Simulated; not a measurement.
Run this with the program's Python interface and show what comes out.

`run_methods.py`
```python
"""H5O2PSi at several levels of theory."""

import dft as az


def main() -> None:
    geometry_ang = [
        ("O", (-1.5737, -0.7394, -0.3691)),
        ("Si", (-0.4022, 0.2307, 0.2681)),
        ("O", (-0.664, 1.7741, -0.2437)),
        ("P", (1.5194, -0.449, -0.5455)),
        ("H", (-1.4397, -1.692, -0.2496)),
        ("H", (-0.4095, 0.1437, 1.7402)),
        ("H", (-1.089, 1.8405, -1.1123)),
        ("H", (2.3437, 0.4361, 0.1867)),
        ("H", (1.715, -1.5447, 0.3253)),
    ]
    molecule = az.Crystal.molecule()
    for symbol, xyz in geometry_ang:
        molecule = molecule.atom(symbol, xyz)

    calculation = molecule.calculation().basis(gaussian="cc-pVDZ")

    methods = ["mp2", "ccsd", "ccsd_t"]
    reports = [calculation.correlation(m).run(threads=1).report for m in methods]
    print(f"Hartree-Fock reference {reports[0]['reference_energy_ev'] / 27.211386246:.6f} Ha")
    best = reports[-1]["free_energy_ev"] - reports[-1]["reference_energy_ev"]
    for method, each in zip(methods, reports):
        gained = each["free_energy_ev"] - each["reference_energy_ev"]
        print(f"{method:8s} total {each['free_energy_ev'] / 27.211386246:.6f} Ha  correlation {gained:9.4f} eV  ({100 * gained / best:.1f} % of the last)")


if __name__ == "__main__":
    main()
```

`python run_methods.py` gives:
```text
Hartree-Fock reference -782.396802 Ha
mp2      total -782.992371 Ha  correlation  -16.2063 eV  (91.3 % of the last)
ccsd     total -783.033928 Ha  correlation  -17.3371 eV  (97.7 % of the last)
ccsd_t   total -783.048844 Ha  correlation  -17.7430 eV  (100.0 % of the last)
```

Reading the output:
- The settings weren't tested for convergence.
- The geometry is a force-field or estimated start, not a minimum of this method, and the basis set is short of its limit. A lower total doesn't mark the better method: functionals have no common bound, and MP2 and coupled cluster aren't variational.
- Inner cores stay frozen, so this is valence correlation.
- For Al to Cl the sets with a tight d function, cc-pV(X+d)Z, are usual.
- Wall time of the script: 10 s on 1 thread of Arm Neoverse V2 (shared host), peak memory 0.35 GiB.
